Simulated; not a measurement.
# SiHCl2F (SMILES F[SiH](Cl)Cl): BLYP/def2-SVPD

What is the electronic atomisation energy of SiHCl2F at BLYP/def2-SVPD? 

Program for the calculation: unnamed code.

62 further runs of the same task are left out: 62 set aside as unsound or not needed.

## 1. The system as given

SiHCl2F has 5 atoms, charge 0, and is taken as a singlet. As SMILES, `F[SiH](Cl)Cl`. Geometry: relaxed at PBE0-D4/def2-TZVP.

Bond lengths: F1–Si2 1.581 Å, Si2–Cl3 2.024 Å, Si2–Cl4 2.024 Å, Si2–H5 1.467 Å. Angles: F1–Si2–Cl3 108.4°, F1–Si2–Cl4 108.4°, Cl3–Si2–Cl4 110.2°, F1–Si2–H5 109.1°, Cl3–Si2–H5 110.4°, Cl4–Si2–H5 110.4°.

## 2. The energy at BLYP/def2-SVPD

Contents of molecule.yaml:

```yaml
crystal:
  periodic: [false, false, false]
  atoms:
    - symbol: F
      position_ang: [0.035500, -0.682700, 1.466900]
    - symbol: Si
      position_ang: [0.115700, -0.048400, 0.020800]
    - symbol: Cl
      position_ang: [-0.511900, 1.872300, 0.131500]
    - symbol: Cl
      position_ang: [-1.092800, -1.108700, -1.208300]
    - symbol: H
      position_ang: [1.503300, -0.106100, -0.452400]
basis:
  gaussian: {orbitals: def2-SVPD}
hamiltonian: {xc: {name: BLYP}}
accuracy: high
output: {orbitals: {seedname: orbitals}}
```

Run with:

```bash
$ dft run molecule.yaml --threads 1 --pin off --max-ram 3480MiB --events-out events.jsonl --progress --plain --runs-dir runs
```

The log of the run:

```text
Warning: RAYON_NUM_THREADS=1 ignored (pool sized by the plan → 1); use --threads N
Functional definition: BLYP
  name "BLYP"
  parameter beta = 0.0042
  parameter a = 0.04918
  parameter b = 0.132
  parameter c = 0.2533
  parameter d = 0.349
  exchange = b88_x(beta = beta)
  correlation = lyp_c(a = a, b = b, c = c, d = d)
2049 factors; integrals over basis functions are off by at most 3.2e-9 eV
mean field evaluation 1: about -35645.4091 eV, gradient 3.8e1 eV
mean field evaluation 2: about -35637.2964 eV, gradient 8.3e1 eV
mean field evaluation 4: about -35647.8157 eV, gradient 2.5e0 eV
mean field evaluation 8: about -35647.8288 eV, gradient 5.0e-2 eV
mean field evaluation 16: about -35647.8288 eV, gradient 2.2e-6 eV
mean field -35647.82881788 eV, -1310.0335460908 hartree, gradient 2.8e-8 eV, S^2 0.000000; 0 other end points of the search recorded, 0 dependent functions left out
reference -35647.82886597 eV, -1310.0335478581 hartree; 29, 29 occupied and 80, 80 virtual orbitals, 2049 factors
Total energy: -35647.82886597 eV, -1310.0335478581 hartree
```

Run time: 2.6 s. Hardware: 1 thread of AMD EPYC 9R45 (Zen 5), shared host; peak memory 0.29 GiB.

## 3. The Cl atom at the same level

Contents of molecule.yaml:

```yaml
crystal:
  periodic: [false, false, false]
  atoms:
    - {symbol: Cl, position_ang: [0.000000, 0.000000, 0.000000]}
basis:
  gaussian: {orbitals: def2-SVPD}
magnetization: {spin_polarized: true, initial_magnetization: 1}
hamiltonian: {xc: {name: BLYP}}
accuracy: high
```

Run the same way, it converges to -459.99839 Eh (log not shown).

## 4. The F atom

Contents of input.yaml:

```yaml
crystal:
  periodic: [false, false, false]
  atoms:
    - {symbol: F, position_ang: [0.000000, 0.000000, 0.000000]}
basis:
  gaussian: {orbitals: def2-SVPD}
magnetization: {spin_polarized: true, initial_magnetization: 1}
accuracy: high
hamiltonian: {xc: {name: BLYP}}
total_charge: 0
```

Run the same way, it converges to -99.64446 Eh (log not shown).

## 5. The H atom at the same level

Contents of run.yaml:

```yaml
crystal:
  periodic: [false, false, false]
  atoms:
    - {symbol: H, position_ang: [0.000000, 0.000000, 0.000000]}
basis:
  gaussian: {orbitals: def2-SVPD}
magnetization: {spin_polarized: true, initial_magnetization: 1}
hamiltonian: {xc: {name: BLYP}}
accuracy: high
```

Run the same way, it converges to -0.49640 Eh (log not shown).

## 6. The Si atom at the same level

Contents of run.yaml:

```yaml
crystal:
  periodic: [false, false, false]
  atoms:
    - {symbol: Si, position_ang: [0.000000, 0.000000, 0.000000]}
basis:
  gaussian: {orbitals: def2-SVPD}
magnetization: {spin_polarized: true, initial_magnetization: 2}
hamiltonian: {xc: {name: BLYP}}
accuracy: high
```

Run the same way, it converges to -289.27874 Eh (log not shown).

## 7. Summary of results

At BLYP/def2-SVPD:

| quantity | value |
| --- | --- |
| molecule: total energy | -1310.03355 Eh |
| molecule: HOMO energy | -8.16 eV |
| molecule: LUMO energy | -0.88 eV |
| molecule: HOMO–LUMO gap | 7.28 eV |
| Cl atom: total energy | -459.99839 Eh |
| Cl atom: ⟨S²⟩ | 0.752 |
| F atom: total energy | -99.64446 Eh |
| F atom: ⟨S²⟩ | 0.751 |
| H atom: total energy | -0.49640 Eh |
| H atom: ⟨S²⟩ | 0.750 |
| Si atom: total energy | -289.27874 Eh |
| Si atom: ⟨S²⟩ | 2.003 |
| electronic atomisation energy | 16.794 eV |

**Reading.** Taking the molecule apart into free atoms costs 16.79 eV (387 kcal/mol), before zero-point energy and without spin-orbit coupling.
